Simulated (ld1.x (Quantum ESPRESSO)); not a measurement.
**A TM potential for caesium, from input to tests**

Do these settings give a usable potential? It is generated, then checked for transferability, scattering, ghosts and hardness.

Program: ld1.x (Quantum ESPRESSO) 7.5. Reference atom: LDA (PW92), scalar-relativistic, spherical and spin-unpolarised. All values are calculated.

### 1 The design

Typed settings, in words:

| Item | Value |
| --- | --- |
| element | caesium (Cs, Z = 55) |
| type | norm-conserving Troullier–Martins (Kleinman–Bylander form) |
| frozen core | [Xe] |
| valence charge | 1 |
| reference configuration | 5d0 6s1 6p0 |
| partial waves | 6s (bound): rc 3.85 bohr; 5d (bound, empty): rc 4.20 bohr; 4f channel at 0.3 Ry: rc 3.80 bohr; 6p (bound, empty): rc 4.15 bohr |
| local potential | the p channel |
| core correction | not asked for |

The outer shells as boxes (Hund's rule for the drawing; the calculation is spin-unpolarised):

```
[Xe] core
5d [  ][  ][  ][  ][  ]
6s [↑ ]
6p [  ][  ][  ]
```

An earlier all-electron run gives the scale for the radii.

All-electron outer shells of the reference configuration (LDA (PW92), scalar-relativistic, ld1.x):

```json
{"shell": "5s", "level (eV)": "-26.90", "outermost node (bohr)": "0.82", "outermost maximum (bohr)": "1.54"}
{"shell": "5p", "level (eV)": "-13.61", "outermost node (bohr)": "0.89", "outermost maximum (bohr)": "1.76"}
{"shell": "6s", "level (eV)": "-2.22", "outermost node (bohr)": "2.10", "outermost maximum (bohr)": "4.68"}
{"shell": "6p", "level (eV)": "-0.78", "outermost node (bohr)": "2.61", "outermost maximum (bohr)": "6.55"}
{"shell": "5d", "level (eV)": "-0.48", "outermost node (bohr)": "1.06", "outermost maximum (bohr)": "3.46"}
```

### 2 Generation

Cs.in reads:

```
 &input
   title='Cs', zed=55., rel=1, dft='PW', iswitch=3,
   config='[Xe] 4f-2 5d0 6s1 6p0',
   nld=4, rlderiv=4.55, eminld=-2.0, emaxld=5.0, deld=0.02
 /
 &inputp
   pseudotype=2, tm=.true., lloc=1,
   nlcc=.false.,
   file_pseudopw='Cs.UPF', file_wfcaegen='ae.wfc', file_wfcncgen='nc.wfc', file_beta='beta', file_chi='chi'
 /
4
6S  1  0   1.00   0.00  3.85  3.85  0.0
5D  3  2   0.00   0.00  4.20  4.20  0.0
4F  4  3  -2.00   0.30  3.80  3.80  0.0
6P  2  1   0.00   0.00  4.15  4.15  0.0
 &test
   configts(1)='5d0 6s1 6p0'
 /
```

On the command line:

```sh
$ ld1.x < Cs.in > Cs.out
```

Output in Cs.out (without the banner and most projector matrices):

```text
     Program LD1 v.7.5
     --------------------------- All-electron run ----------------------------

     Cs
     scalar relativistic calculation

     atomic number is 55.00
     dft =PW   lsd =0 sic =0 latt =0  beta=0.20 tr2=1.0E-14
     Exchange-correlation= PW
                           (   1   4   0   0   0   0   0)
     mesh =1251 r(mesh) = 101.25750 a.u. xmin = -7.00 dx = 0.01250
     1 Ry =  13.60569312 eV, c = 137.03599908

     n l     nl                  e(Ry)          e(Ha)          e(eV)
     1 0     1S 1( 2.00)     -2628.4288     -1314.2144    -35761.5963
     2 0     2S 1( 2.00)      -412.3718      -206.1859     -5610.6040
     2 1     2P 1( 6.00)      -370.1137      -185.0568     -5035.6528
     3 0     3S 1( 2.00)       -85.6939       -42.8470     -1165.9251
     3 1     3P 1( 6.00)       -72.0937       -36.0469      -980.8851
     4 0     4S 1( 2.00)       -16.1493        -8.0746      -219.7221
     4 1     4P 1( 6.00)       -11.7955        -5.8978      -160.4862
     3 2     3D 1(10.00)       -52.0760       -26.0380      -708.5295
     5 0     5S 1( 2.00)        -1.9770        -0.9885       -26.8983
     5 1     5P 1( 6.00)        -1.0000        -0.5000       -13.6061
     4 2     4D 1(10.00)        -5.4577        -2.7289       -74.2562
     5 2     5D 1( 0.00)        -0.0351        -0.0176        -0.4779
     6 0     6S 1( 1.00)        -0.1635        -0.0818        -2.2251
     6 1     6P 1( 0.00)        -0.0573        -0.0287        -0.7799

     final scf error:  2.8E-15 reached in  30 iterations

     Etot =  -15561.666360 Ry,   -7780.833180 Ha, -211727.256974 eV

     Ekin =   16392.331452 Ry,    8196.165726 Ha,  223029.031308 eV
     Encl =  -37670.548368 Ry,  -18835.274184 Ha, -512533.920870 eV
     Eh   =    6088.259354 Ry,    3044.129677 Ha,   82834.988429 eV
     Exc  =    -371.708798 Ry,    -185.854399 Ha,   -5057.355842 eV

     normalization and overlap integrals

     s(1S/1S) =  1.000000  <r> =   0.0261  <r2> =    0.0009  r(max) =   0.0169
     s(2S/2S) =  1.000000  <r> =   0.1122  <r2> =    0.0149  r(max) =   0.0947
     s(2P/2P) =  1.000000  <r> =   0.0982  <r2> =    0.0118  r(max) =   0.0765
     s(3S/3S) =  1.000000  <r> =   0.2995  <r2> =    0.1025  r(max) =   0.2739
     s(3P/3P) =  1.000000  <r> =   0.2973  <r2> =    0.1025  r(max) =   0.2672
     s(4S/4S) =  1.000000  <r> =   0.6950  <r2> =    0.5455  r(max) =   0.6409
     s(4P/4P) =  1.000000  <r> =   0.7399  <r2> =    0.6233  r(max) =   0.6738
     s(3D/3D) =  1.000000  <r> =   0.2737  <r2> =    0.0885  r(max) =   0.2215
     s(5S/5S) =  1.000000  <r> =   1.7362  <r2> =    3.4027  r(max) =   1.5375
     s(5P/5P) =  1.000000  <r> =   2.0881  <r2> =    4.9897  r(max) =   1.7641
     s(4D/4D) =  1.000000  <r> =   0.8374  <r2> =    0.8170  r(max) =   0.7172
     s(5D/5D) =  1.000000  <r> =   5.7727  <r2> =   42.8719  r(max) =   3.4648
     s(6S/6S) =  1.000000  <r> =   5.5430  <r2> =   35.0270  r(max) =   4.6770
     s(6P/6P) =  1.000000  <r> =   7.8314  <r2> =   70.1650  r(max) =   6.5546

     ------------------------ End of All-electron run ------------------------

     --------------------- Generating NC pseudopotential ---------------------

      Generating local pot.: lloc=1, matching radius rcloc =   4.1500

      Wfc   6S  rcut= 3.829  Using Troullier-Martins method

      Wfc   5D  rcut= 4.232  Using Troullier-Martins method

      Wfc   4F  rcut= 3.829  Using Troullier-Martins method

     ------------------- End of pseudopotential generation -------------------

     [... the all-electron block is printed once more ...]


     Computing logarithmic derivative in   4.53324
     Computing logarithmic derivative in   4.53324
     Computing the partial wave expansion
     R is outside the sphere for l=    0 j= 0.00
       no projector for channel:   1
     R is outside the sphere for l=    2 j= 0.00
     R is outside the sphere for l=    3 j= 0.00

     ---------------------- Testing the pseudopotential ----------------------

     Cs
     scalar relativistic calculation

     atomic number is 55.00   valence charge is  1.00
     dft =PW   lsd =0 sic =0 latt =0  beta=0.20 tr2=1.0E-14
     mesh =1251 r(mesh) = 101.25750 xmin = -7.00 dx = 0.01250

     n l     nl             e AE (Ry)        e PS (Ry)    De AE-PS (Ry)
     3 2     5D   1( 0.00)       -0.03513       -0.03513       -0.00000
     1 0     6S   1( 1.00)       -0.16354       -0.16354        0.00000
     2 1     6P   1( 0.00)       -0.05732       -0.05734        0.00002

     eps = 1.7E-17  iter =  4

     Etot =  -15561.666360 Ry,   -7780.833180 Ha, -211727.256974 eV
     Etotps =    -0.279720 Ry,      -0.139860 Ha,      -3.805782 eV

     Ekin =       0.086928 Ry,       0.043464 Ha,       1.182718 eV
     Encl =      -0.284170 Ry,      -0.142085 Ha,      -3.866331 eV
     Ehrt =       0.162516 Ry,       0.081258 Ha,       2.211146 eV
     Ecxc =      -0.154960 Ry,      -0.077480 Ha,      -2.108333 eV
     Epseu=      -0.090034 Ry,      -0.045017 Ha,      -1.224982 eV

     ---------------------- End of pseudopotential test ----------------------
```

Run time: 1.8 s. Hardware: 1 thread of Neoverse-V1, shared host. (Generation and the later configuration tests together.)

All-electron and pseudo partial waves u(r) = r·R(r), from the program's wave files:

| r (bohr) | 6p AE | 6p PS | 5d AE | 5d PS |
| --- | --- | --- | --- | --- |
| 0.210 | -0.0568 | 0.0045 | 0.0803 | 0.0009 |
| 0.420 | 0.0473 | 0.0170 | -0.0746 | 0.0070 |
| 0.630 | 0.0814 | 0.0350 | -0.1411 | 0.0223 |
| 0.840 | 0.0144 | 0.0552 | -0.0938 | 0.0492 |
| 1.050 | -0.0674 | 0.0737 | -0.0030 | 0.0874 |
| 1.260 | -0.1248 | 0.0879 | 0.0906 | 0.1344 |
| 1.470 | -0.1507 | 0.0965 | 0.1716 | 0.1861 |
| 1.680 | -0.1503 | 0.1000 | 0.2366 | 0.2375 |
| 1.890 | -0.1308 | 0.1001 | 0.2863 | 0.2842 |
| 2.100 | -0.0989 | 0.0989 | 0.3233 | 0.3230 |
| 2.310 | -0.0600 | 0.0986 | 0.3500 | 0.3526 |
| 2.520 | -0.0177 | 0.1008 | 0.3687 | 0.3732 |
| 2.730 | 0.0255 | 0.1068 | 0.3814 | 0.3861 |
| 2.940 | 0.0678 | 0.1178 | 0.3893 | 0.3932 |
| 3.150 | 0.1082 | 0.1345 | 0.3938 | 0.3963 |
| 3.360 | 0.1462 | 0.1571 | 0.3958 | 0.3970 |
| 3.570 | 0.1813 | 0.1843 | 0.3958 | 0.3962 |
| 3.780 | 0.2134 | 0.2138 | 0.3943 | 0.3944 |
| 3.990 | 0.2426 | 0.2426 | 0.3919 | 0.3919 |
| 4.200 | 0.2688 | 0.2688 | 0.3886 | 0.3886 |
| 4.410 | 0.2922 | 0.2922 | 0.3847 | 0.3847 |
| 4.620 | 0.3129 | 0.3129 | 0.3804 | 0.3804 |
| 4.830 | 0.3308 | 0.3308 | 0.3755 | 0.3755 |
| 5.040 | 0.3463 | 0.3463 | 0.3703 | 0.3703 |
| 5.250 | 0.3594 | 0.3594 | 0.3648 | 0.3648 |
| 5.460 | 0.3702 | 0.3702 | 0.3588 | 0.3588 |

### 3 Transferability test

Cs.test.in reads:

```
 &input
   title='Cs', zed=55., rel=1, dft='PW', iswitch=2,
   config='[Xe] 4f-2 5d0 6s1 6p0'
 /
 &test
   file_pseudo='Cs.UPF', nconf=7,
   configts(1)='5d0 6s1 6p0',
   configts(2)='5d0 6s0.5 6p0',
   configts(3)='5d0 6s0 6p1',
   configts(4)='5d1 6s0 6p0',
   configts(5)='5d0.5 6s0.5 6p0',
   configts(6)='5d0 6s1 6p0', lsdts(6)=1,
   configts(7)='5d0 6s0.5 6p0', lsdts(7)=1
 /
```

On the command line:

```sh
$ ld1.x < Cs.test.in > Cs.test.out
```

Cs.test.out, the pseudopotential blocks:

```text
     ---------------------- Testing the pseudopotential ----------------------

     Cs
     scalar relativistic calculation

     atomic number is 55.00   valence charge is  1.00
     dft =PW   lsd =0 sic =0 latt =0  beta=0.20 tr2=1.0E-14
     mesh =1251 r(mesh) = 101.25750 xmin = -7.00 dx = 0.01250

     n l     nl             e AE (Ry)        e PS (Ry)    De AE-PS (Ry)
     3 2     5D   1( 0.00)       -0.03513       -0.03513       -0.00000
     1 0     6S   1( 1.00)       -0.16354       -0.16354        0.00000
     2 1     6P   1( 0.00)       -0.05732       -0.05734        0.00002

     eps = 1.6E-18  iter =  4

     Etot =  -15561.666360 Ry,   -7780.833180 Ha, -211727.256974 eV
     Etotps =    -0.279720 Ry,      -0.139860 Ha,      -3.805782 eV

     Ekin =       0.086928 Ry,       0.043464 Ha,       1.182718 eV
     Encl =      -0.284170 Ry,      -0.142085 Ha,      -3.866331 eV
     Ehrt =       0.162516 Ry,       0.081258 Ha,       2.211146 eV
     Ecxc =      -0.154960 Ry,      -0.077480 Ha,      -2.108333 eV
     Epseu=      -0.090034 Ry,      -0.045017 Ha,      -1.224982 eV

     ---------------------- End of pseudopotential test ----------------------

     ---------------------- Testing the pseudopotential ----------------------

     Cs
     scalar relativistic calculation

     atomic number is 55.00   valence charge is  1.00
     dft =PW   lsd =0 sic =0 latt =0  beta=0.20 tr2=1.0E-14
     mesh =1251 r(mesh) = 101.25750 xmin = -7.00 dx = 0.01250

     n l     nl             e AE (Ry)        e PS (Ry)    De AE-PS (Ry)
     3 2     5D   1( 0.00)       -0.17521       -0.16370       -0.01152  !
     1 0     6S   1( 0.50)       -0.29451       -0.28728       -0.00723  !
     2 1     6P   1( 0.00)       -0.16224       -0.16101       -0.00123

     eps = 4.5E-16  iter =  9

     Etot =  -15561.552183 Ry,   -7780.776092 Ha, -211725.703526 eV
     Etotps =    -0.166847 Ry,      -0.083424 Ha,      -2.270072 eV
     dEtot_ae =       0.114176 Ry
     dEtot_ps =       0.112873 Ry,   Delta E=       0.001304 Ry

     Ekin =       0.051025 Ry,       0.025513 Ha,       0.694237 eV
     Encl =      -0.140074 Ry,      -0.070037 Ha,      -1.905809 eV
     Ehrt =       0.043227 Ry,       0.021613 Ha,       0.588132 eV
     Ecxc =      -0.066888 Ry,      -0.033444 Ha,      -0.910052 eV
     Epseu=      -0.054138 Ry,      -0.027069 Ha,      -0.736580 eV

     ---------------------- End of pseudopotential test ----------------------

     ---------------------- Testing the pseudopotential ----------------------

     Cs
     scalar relativistic calculation

     atomic number is 55.00   valence charge is  1.00
     dft =PW   lsd =0 sic =0 latt =0  beta=0.20 tr2=1.0E-14
     mesh =1251 r(mesh) = 101.25750 xmin = -7.00 dx = 0.01250

     n l     nl             e AE (Ry)        e PS (Ry)    De AE-PS (Ry)
     3 2     5D   1( 0.00)       -0.08939       -0.06782       -0.02157  !
     1 0     6S   1( 0.00)       -0.20886       -0.19297       -0.01589  !
     2 1     6P   1( 1.00)       -0.09721       -0.09558       -0.00163

     eps = 3.0E-15  iter = 17

     Etot =  -15561.558049 Ry,   -7780.779025 Ha, -211725.783332 eV
     Etotps =    -0.176848 Ry,      -0.088424 Ha,      -2.406134 eV
     dEtot_ae =       0.108311 Ry
     dEtot_ps =       0.102872 Ry,   Delta E=       0.005438 Ry

     Ekin =       0.112600 Ry,       0.056300 Ha,       1.532004 eV
     Encl =      -0.291089 Ry,      -0.145545 Ha,      -3.960470 eV
     Ehrt =       0.115375 Ry,       0.057688 Ha,       1.569762 eV
     Ecxc =      -0.113734 Ry,      -0.056867 Ha,      -1.547430 eV

     ---------------------- End of pseudopotential test ----------------------

     ---------------------- Testing the pseudopotential ----------------------

     Cs
     scalar relativistic calculation

     atomic number is 55.00   valence charge is  1.00
     dft =PW   lsd =0 sic =0 latt =0  beta=0.20 tr2=1.0E-14
     mesh =1251 r(mesh) = 101.25750 xmin = -7.00 dx = 0.01250

     n l     nl             e AE (Ry)        e PS (Ry)    De AE-PS (Ry)
     3 2     5D   1( 1.00)       -0.04562       -0.04431       -0.00131
     1 0     6S   1( 0.00)       -0.17021       -0.15998       -0.01024  !
     2 1     6P   1( 0.00)       -0.07063       -0.02119       -0.04944  !

     eps = 5.0E-15  iter = 15

     Etot =  -15561.539845 Ry,   -7780.769922 Ha, -211725.535647 eV
     Etotps =    -0.158247 Ry,      -0.079123 Ha,      -2.153056 eV
     dEtot_ae =       0.126515 Ry
     dEtot_ps =       0.121473 Ry,   Delta E=       0.005042 Ry

     Ekin =       0.523390 Ry,       0.261695 Ha,       7.121084 eV
     Encl =      -0.241277 Ry,      -0.120639 Ha,      -3.282743 eV
     Ehrt =       0.158347 Ry,       0.079173 Ha,       2.154417 eV
     Ecxc =      -0.148348 Ry,      -0.074174 Ha,      -2.018384 eV
     Epseu=      -0.450358 Ry,      -0.225179 Ha,      -6.127430 eV

     ---------------------- End of pseudopotential test ----------------------

     ---------------------- Testing the pseudopotential ----------------------

     Cs
     scalar relativistic calculation

     atomic number is 55.00   valence charge is  1.00
     dft =PW   lsd =0 sic =0 latt =0  beta=0.20 tr2=1.0E-14
     mesh =1251 r(mesh) = 101.25750 xmin = -7.00 dx = 0.01250

     n l     nl             e AE (Ry)        e PS (Ry)    De AE-PS (Ry)
     3 2     5D   1( 0.50)       -0.03943       -0.04129        0.00186
     1 0     6S   1( 0.50)       -0.16607       -0.16250       -0.00357
     2 1     6P   1( 0.00)       -0.06384       -0.06051       -0.00333

     eps = 6.8E-15  iter =  8

     Etot =  -15561.602631 Ry,   -7780.801316 Ha, -211726.389903 eV
     Etotps =    -0.217446 Ry,      -0.108723 Ha,      -2.958508 eV
     dEtot_ae =       0.063729 Ry
     dEtot_ps =       0.062273 Ry,   Delta E=       0.001455 Ry

     Ekin =       0.303650 Ry,       0.151825 Ha,       4.131374 eV
     Encl =      -0.262655 Ry,      -0.131328 Ha,      -3.573606 eV
     Ehrt =       0.160352 Ry,       0.080176 Ha,       2.181705 eV
     Ecxc =      -0.149774 Ry,      -0.074887 Ha,      -2.037779 eV
     Epseu=      -0.269020 Ry,      -0.134510 Ha,      -3.660203 eV

     ---------------------- End of pseudopotential test ----------------------

     ---------------------- Testing the pseudopotential ----------------------

     Cs
     scalar relativistic calculation

     atomic number is 55.00   valence charge is  1.00
     dft =PW   lsd =1 sic =0 latt =0  beta=0.20 tr2=1.0E-14
     mesh =1251 r(mesh) = 101.25750 xmin = -7.00 dx = 0.01250

     n l     nl             e AE (Ry)        e PS (Ry)    De AE-PS (Ry)
     3 2     5D   1( 0.00)       -0.04353       -0.04822        0.00468
     1 0     6S   1( 1.00)       -0.17545       -0.17797        0.00252
     2 1     6P   1( 0.00)       -0.06489       -0.06457       -0.00032
     3 2     5D   2( 0.00)       -0.01718       -0.00515       -0.01202  !
     1 0     6S   2( 0.00)       -0.14032       -0.11626       -0.02406  !
     2 1     6P   2( 0.00)       -0.03981       -0.03056       -0.00926  !

     eps = 7.4E-15  iter =  8

     Etot =  -15561.674644 Ry,   -7780.837322 Ha, -211727.369684 eV
     Etotps =    -0.290972 Ry,      -0.145486 Ha,      -3.958882 eV
     dEtot_ae =      -0.008284 Ry
     dEtot_ps =      -0.011253 Ry,   Delta E=       0.002969 Ry

     Ekin =       0.092213 Ry,       0.046106 Ha,       1.254617 eV
     Encl =      -0.284463 Ry,      -0.142231 Ha,      -3.870314 eV
     Ehrt =       0.166236 Ry,       0.083118 Ha,       2.261755 eV
     Ecxc =      -0.169891 Ry,      -0.084946 Ha,      -2.311491 eV
     Epseu=      -0.095067 Ry,      -0.047533 Ha,      -1.293450 eV

     ---------------------- End of pseudopotential test ----------------------

     ---------------------- Testing the pseudopotential ----------------------

     Cs
     scalar relativistic calculation

     atomic number is 55.00   valence charge is  1.00
     dft =PW   lsd =1 sic =0 latt =0  beta=0.20 tr2=1.0E-14
     mesh =1251 r(mesh) = 101.25750 xmin = -7.00 dx = 0.01250

     n l     nl             e AE (Ry)        e PS (Ry)    De AE-PS (Ry)
     3 2     5D   1( 0.00)       -0.18213       -0.17679       -0.00534  !
     1 0     6S   1( 0.50)       -0.30375       -0.29983       -0.00392
     2 1     6P   1( 0.00)       -0.16913       -0.16850       -0.00064
     3 2     5D   2( 0.00)       -0.16451       -0.12779       -0.03671  !
     1 0     6S   2( 0.00)       -0.28031       -0.25199       -0.02832  !
     2 1     6P   2( 0.00)       -0.15018       -0.04505       -0.10513  !

     eps = 5.2E-15  iter =  9

     Etot =  -15561.555022 Ry,   -7780.777511 Ha, -211725.742152 eV
     Etotps =    -0.171163 Ry,      -0.085582 Ha,      -2.328793 eV
     dEtot_ae =       0.111337 Ry
     dEtot_ps =       0.108557 Ry,   Delta E=       0.002781 Ry

     Ekin =       0.052968 Ry,       0.026484 Ha,       0.720669 eV
     Encl =      -0.139697 Ry,      -0.069848 Ha,      -1.900670 eV
     Ehrt =       0.043834 Ry,       0.021917 Ha,       0.596390 eV
     Ecxc =      -0.072179 Ry,      -0.036090 Ha,      -0.982046 eV
     Epseu=      -0.056090 Ry,      -0.028045 Ha,      -0.763137 eV

     ---------------------- End of pseudopotential test ----------------------
```

The tests as a table, with energies relative to 5d0 6s1 6p0. Spin-polarised rows fill open shells by Hund's rule and count from the unpolarised reference.

| valence configuration | charge | ΔE all-electron (eV) | error AE − PS (meV) |
| --- | --- | --- | --- |
| 5d0 6s0.5 6p0 | +0.5 | 1.553 | +18 |
| 5d0 6s0 6p1 | 0 | 1.474 | +74 |
| 5d1 6s0 6p0 | 0 | 1.721 | +69 |
| 5d0.5 6s0.5 6p0 | 0 | 0.867 | +20 |
| 5d0 6s1 6p0 (spin-polarised) | 0 | -0.113 | +40 |
| 5d0 6s0.5 6p0 (spin-polarised) | +0.5 | 1.515 | +38 |

### 4 Scattering by logarithmic derivatives

Taken from the files of the generation run. The phase is arctan(r·u′/u) with u = r·R, unwrapped, with energies in Ry. A pole is an energy at which the radial function vanishes at the test radius. The pseudo phase is shifted by a multiple of π to meet the all-electron one at the reference energy. Levels narrower than the energy grid can be missing from the poles. The last column is the largest difference on the grid between −1 and +1 Ry.

| channel | radius (bohr) | reference (Ry) | poles AE | poles PS | window around the reference with phases within 0.05 rad (Ry) | largest difference near zero (rad) |
| --- | --- | --- | --- | --- | --- | --- |
| s | 4.53 | -0.16 | -1.96, 0.69, 3.82 | 0.72, 3.00 | -1.9 to 1.9 | 0.011 |
| p | 4.53 | -0.06 | -0.97, 1.27, 4.57 | 0.36, 2.12, 4.81 | -0.7 to 0.1 | 2.571 |
| d | 4.53 | -0.04 | 0.30, 2.44 | 0.34, 3.27 | below 0.5 | 0.191 |
| f | 4.53 | 0.30 | 0.66, 1.82, 4.27 | 0.89, 4.29 | below 0.4 | 0.524 |

Phases (rad) along the scan:

| E (Ry) | p AE | p PS | d AE | d PS |
| --- | --- | --- | --- | --- |
| -2.00 | 1.401 | -1.734 | 1.413 | 1.414 |
| -1.52 | 1.365 | -1.759 | 1.389 | 1.391 |
| -1.04 | 0.692 | -1.799 | 1.347 | 1.351 |
| -0.56 | -1.845 | -1.876 | 1.250 | 1.257 |
| -0.08 | -2.133 | -2.133 | 0.260 | 0.264 |
| 0.40 | -4.027 | -4.842 | -1.643 | -1.605 |
| 0.88 | -4.597 | -7.168 | -1.990 | -1.799 |
| 1.36 | -4.731 | -7.685 | -4.074 | -2.196 |
| 1.84 | -4.827 | -7.809 | -4.579 | -4.064 |
| 2.32 | -5.007 | -7.884 | -4.693 | -4.525 |
| 2.80 | -6.603 | -7.977 | -4.766 | -4.645 |
| 3.28 | -7.634 | -8.413 | -4.855 | -4.713 |
| 3.76 | -7.767 | -10.761 | -5.138 | -4.780 |
| 4.24 | -7.825 | -10.928 | -7.346 | -4.930 |
| 4.72 | -7.865 | -10.987 | -7.708 | -7.153 |

### 5 Plane-wave convergence, by spherical Bessel functions

This step uses the generator's waves and projectors in a separate script. Basis: spherical Bessel functions vanishing at 20 bohr, q² up to the cutoff; potential fixed at the reference.

All-electron valence levels (Ry): 6s -0.1635, 5d -0.0351, 6p -0.0573. The lowest levels of each channel (Ry) by cutoff; the last column sums, over occupied levels, occupation times the distance from the level at 400 Ry. A positive value at high cutoff is not a bound level.

| cutoff (Ry) | s #1 | s #2 | d #1 | f #1 | p #1 | Σ f·Δε (mRy) |
| --- | --- | --- | --- | --- | --- | --- |
| 6 | -2.0816 | -0.1633 | -0.0321 | 0.0782 | -0.0563 | 0.2 |
| 8 | -2.0876 | -0.1634 | -0.0347 | 0.0781 | -0.0567 | 0.1 |
| 10 | -2.0909 | -0.1635 | -0.0348 | 0.0780 | -0.0568 | 0.1 |
| 400 | -2.0967 | -0.1635 | -0.0349 | 0.0779 | -0.0568 | 0.0 |

The sum stays within 10 mRy from 6 Ry or less and within 1 mRy from 6 Ry or less. The sum leaves out empty levels, which can need more. Ghost test: ghost state, bound below the all-electron valence or empty levels of the same l: s at -28.5 eV.

### 6 What came out

| quantity | value |
| --- | --- |
| cutoffs for 10 and 1 mRy, occupied levels | 6 Ry or less and 6 Ry or less |
| bound ghosts | s at -28.53 eV |
| largest test error (AE − PS), unpolarised tests | +74 meV, for 5d0 6s0 6p1 |
| largest phase difference near zero energy, channels read | 2.571 rad |

In words: A bound ghost (s) makes it unfit for use: electrons can fall into a state that the atom doesn't have. The worst unpolarised test, 5d0 6s0 6p1, is off by 74 meV on 1.5 eV; by total energies transferability rates as fair. It counts as soft on the atom at that tolerance, with 6 Ry or less needed at the looser tolerance. Of the channels read, p scatters worst near zero energy, by up to 2.57 rad. The pseudo curves have a pole with no partner nearby in the atom's: p at 0.36 Ry. At positive energy that is a spurious or a displaced resonance. These are tests on the free atom; a crystal test is still owed.
